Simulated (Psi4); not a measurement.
# GaH3S (SMILES [SH][GaH2]) at LC-VV10/6-31G(d,p) (Cartesian functions, C-PCM n-heptane)

What is the energy difference between two shapes of GaH3S at LC-VV10/6-31G** (Cartesian functions, C-PCM n-heptane)? 

Program for the calculation: Psi4 1.11.

2 further runs of the same task are left out: 1 that didn't finish, 1 set aside as unsound or not needed.

### Step 1. Starting point

The species is GaH3S (5 atoms), meant as a singlet with charge 0. As SMILES, `[SH][GaH2]`. Geometry: relaxed at PBE0-D4/def2-TZVP.

Bond lengths: S1–Ga2 2.199 Å, S1–H3 1.343 Å, Ga2–H4 1.559 Å, Ga2–H5 1.560 Å. Angles: S1–Ga2–H4 115.2°, S1–Ga2–H5 118.1°, Ga2–S1–H3 95.0°, H4–Ga2–H5 126.7°.

### Step 2. The charge distribution at LC-VV10/6-31G(d,p) (Cartesian functions, C-PCM n-heptane)

Contents of gah3s.py:

```python
import psi4

psi4.set_memory(1600000000)
psi4.set_num_threads(1)
psi4.set_output_file('gah3s.out', False)

mol = psi4.geometry("""
0 1
S
Ga 1 2.198801
H 1 1.342776 2 95.02128
H 2 1.558852 1 115.19674 3 179.99398
H 2 1.56021 4 126.69807 1 179.9922
symmetry c1
no_reorient
no_com
""")

psi4.set_options({
    'basis': '6-31G**',
    'scf_type': 'pk',
    'pcm': True,
})
psi4.pcm_helper("""
  Units = Angstrom
  Medium {
    SolverType = CPCM
    Solvent = C7H16
  }
  Cavity {
    Type = GePol
    RadiiSet = UFF
    Scaling = False
    Area = 0.3
    Mode = Implicit
  }
""")

E, wfn = psi4.energy("lc-vv10", return_wfn=True)
psi4.oeprop(wfn, "MULLIKEN_CHARGES", "LOWDIN_CHARGES", "MAYER_INDICES", "WIBERG_LOWDIN_INDICES", "ESP_AT_NUCLEI", title="LC-VV10")
print(f'lc-vv10 energy: {E:.10f} Eh')
```

The run is started by

```sh
$ python gah3s.py
```

gah3s.out:

```text
[...]
  Running in c1 symmetry.
[...]
  Nuclear repulsion =  158.606425421720758
[...]
  Multiplicity = 1
[...]
  Nalpha       = 25
  Nbeta        = 25
[...]
    Number of basis functions: 69
[...]
   @RKS iter   1: -2321.83570280090817   -1.52962e+00   4.58586e-02 DIIS/ADIIS
[...]
   @RKS iter  10: -2324.02676486065548   -7.44521e-08   6.77322e-07 DIIS
[...]
    Orbital Energies [Eh]
    ---------------------
    Doubly Occupied:
       1A   -371.203535     2A    -88.302921     3A    -45.623242
       4A    -40.470240     5A    -40.466390     6A    -40.465679
       7A     -7.920827     8A     -5.935193     9A     -5.930595
      10A     -5.926396    11A     -5.559466    12A     -3.889281
      13A     -3.878939    14A     -3.875983    15A     -0.981152
      16A     -0.974151    17A     -0.972376    18A     -0.971340
      19A     -0.969276    20A     -0.877972    21A     -0.598532
      22A     -0.521976    23A     -0.436112    24A     -0.416245
      25A     -0.386191
[...]
  @RKS Final Energy: -2324.02676486065548
   => Energetics <=
    Nuclear Repulsion Energy =            158.6064254217207576
    One-Electron Energy =               -3550.3675923365490235
    Two-Electron Energy =                1157.2836667447311356
    DFT Exchange-Correlation Energy =     -89.7401996061843050
    Empirical Dispersion Energy =           0.0000000000000000
    VV10 Nonlocal Energy =                  0.1939751323545149
    PCM Polarization Energy =              -0.0030402167280905
    Total Energy =                      -2324.0267648606554758
[...]
 Multipole Moments:
 ------------------------------------------------------------------------------------
     Multipole            Electronic (a.u.)      Nuclear  (a.u.)        Total (a.u.)
 ------------------------------------------------------------------------------------
 L = 1.  Multiply by 2.5417464519 to convert [e a0] to [Debye]
 Dipole X            :          0.0002450           -0.0001693            0.0000757
 Dipole Y            :         -0.8001164            1.2686612            0.4685448
 Dipole Z            :          4.0421206           -3.4575863            0.5845344
 Magnitude           :                                                    0.7491426
[...]
  Mulliken Charges: (a.u.)
   Center  Symbol    Alpha    Beta     Spin     Total
       1     S     8.10448  8.10448  0.00000 -0.20897
       2    GA    15.46492 15.46492  0.00000  0.07016
       3     H     0.44554  0.44554  0.00000  0.10893
       4     H     0.49200  0.49200  0.00000  0.01600
       5     H     0.49306  0.49306  0.00000  0.01388
   Total alpha = 25.00000, Total beta = 25.00000, Total charge =  0.00000
  Lowdin Charges: (a.u.)
   Center  Symbol    Alpha    Beta     Spin     Total
       1     S     8.06209  8.06209  0.00000 -0.12418
[...]
```

Standard output:

```text
lc-vv10 energy: -2324.0267648607 Eh
```

It took 68 s on 1 thread of Intel Xeon Platinum 8259CL at 2.50GHz (Skylake/Cascade Lake), shared host; peak memory 0.46 GiB.

Atomic charges (e):

```tsv
atom	Löwdin	Mulliken
S1	-0.124	-0.209
Ga2	-0.022	+0.070
H3	+0.104	+0.109
H4	+0.022	+0.016
H5	+0.020	+0.014
```

### Step 3. The distorted shape, same level

Contents of calc.in:

```
memory 1600 mb

molecule geom {
  0 1
  S
  Ga 1 2.218751
  H 1 1.330472 2 96.72908
  H 2 1.535154 1 114.49067 3 179.98038
  H 2 1.585537 4 129.23678 1 -178.27936
  symmetry c1
  no_reorient
  no_com
}

set {
  basis 6-31G**
  scf_type pk
  pcm true
}

pcm = {
  Units = Angstrom
  Medium {
    SolverType = CPCM
    Solvent = C7H16
  }
  Cavity {
    Type = GePol
    RadiiSet = UFF
    Scaling = False
    Area = 0.3
    Mode = Implicit
  }
}

energy_value, wavefunction = energy('lc-vv10', return_wfn=True)
oeprop(wavefunction, 'MULLIKEN_CHARGES', 'LOWDIN_CHARGES', 'MAYER_INDICES', 'WIBERG_LOWDIN_INDICES', 'ESP_AT_NUCLEI', title='LC-VV10')
```

The run is started by

```sh
$ psi4 -n 1 calc.in calc.out
```

calc.out:

```text
[...]
  Running in c1 symmetry.
[...]
  Nuclear repulsion =  157.490378327892046
[...]
  Multiplicity = 1
[...]
  Nalpha       = 25
  Nbeta        = 25
[...]
    Number of basis functions: 69
[...]
   @RKS iter   1: -2321.83755542436438   -1.55392e+00   4.58370e-02 ADIIS/DIIS
[...]
   @RKS iter  10: -2324.02611370813884   -7.77864e-08   6.94328e-07 DIIS
[...]
    Orbital Energies [Eh]
    ---------------------
    Doubly Occupied:
       1A   -371.204990     2A    -88.300151     3A    -45.624552
       4A    -40.471555     5A    -40.467779     6A    -40.466955
       7A     -7.918188     8A     -5.932577     9A     -5.927857
      10A     -5.923788    11A     -5.560735    12A     -3.890560
      13A     -3.880306    14A     -3.877135    15A     -0.981756
      16A     -0.975370    17A     -0.973512    18A     -0.972526
      19A     -0.970098    20A     -0.876744    21A     -0.600020
      22A     -0.519657    23A     -0.440483    24A     -0.412046
      25A     -0.383746
[...]
  @RKS Final Energy: -2324.02611370813884
   => Energetics <=
    Nuclear Repulsion Energy =            157.4903783278920457
    One-Electron Energy =               -3548.1379204788036077
    Two-Electron Energy =                1156.1700730364818810
    DFT Exchange-Correlation Energy =     -89.7394834101191776
    Empirical Dispersion Energy =           0.0000000000000000
    VV10 Nonlocal Energy =                  0.1940300338444058
    PCM Polarization Energy =              -0.0031912174335362
    Total Energy =                      -2324.0261137081383822
[...]
 Multipole Moments:
 ------------------------------------------------------------------------------------
     Multipole            Electronic (a.u.)      Nuclear  (a.u.)        Total (a.u.)
 ------------------------------------------------------------------------------------
 L = 1.  Multiply by 2.5417464519 to convert [e a0] to [Debye]
 Dipole X            :         -0.0513540            0.0359014           -0.0154526
 Dipole Y            :         -0.8808999            1.3099810            0.4290811
 Dipole Z            :          4.2580749           -3.5969381            0.6611368
 Magnitude           :                                                    0.7883218
[...]
  Mulliken Charges: (a.u.)
   Center  Symbol    Alpha    Beta     Spin     Total
       1     S     8.11415  8.11415  0.00000 -0.22829
       2    GA    15.45956 15.45956  0.00000  0.08088
       3     H     0.44546  0.44546  0.00000  0.10909
       4     H     0.48556  0.48556  0.00000  0.02889
       5     H     0.49528  0.49528  0.00000  0.00944
   Total alpha = 25.00000, Total beta = 25.00000, Total charge = -0.00000
  Lowdin Charges: (a.u.)
   Center  Symbol    Alpha    Beta     Spin     Total
       1     S     8.06836  8.06836  0.00000 -0.13671
[...]
```

Wall time 68 s (1 thread of Intel Xeon Platinum 8259CL at 2.50GHz (Skylake/Cascade Lake), shared host); peak memory 0.46 GiB.

Atomic charges (e):

```tsv
atom	Löwdin	Mulliken
S1	-0.137	-0.228
Ga2	-0.013	+0.081
H3	+0.100	+0.109
H4	+0.027	+0.029
H5	+0.022	+0.009
```

### Step 4. Outcome

Level: LC-VV10/6-31G** (Cartesian functions, C-PCM n-heptane).

| quantity | value |
| --- | --- |
| first shape: total energy | -2324.02676 Eh |
| first shape: dipole moment | 1.90 D |
| first shape: HOMO energy | -10.51 eV |
| first shape: LUMO energy | 0.75 eV |
| first shape: HOMO–LUMO gap | 11.26 eV |
| first shape: solvent term in the energy | -8.0 kJ/mol |
| distorted shape: total energy | -2324.02611 Eh |
| distorted shape: dipole moment | 2.00 D |
| distorted shape: HOMO energy | -10.44 eV |
| distorted shape: LUMO energy | 0.72 eV |
| distorted shape: HOMO–LUMO gap | 11.16 eV |
| distorted shape: solvent term in the energy | -8.4 kJ/mol |
| energy change with the atoms displaced | 0.018 eV |

**Reading.** With the atoms displaced the energy rises by 0.02 eV (0.4 kcal/mol). The first shape isn't relaxed at this level, so the change isn't measured from a minimum. Mulliken charges (first shape) run from -0.21 on S1 to +0.11 on H3. Mulliken charges (distorted shape) run from -0.23 on S1 to +0.11 on H3; they depend strongly on the basis.
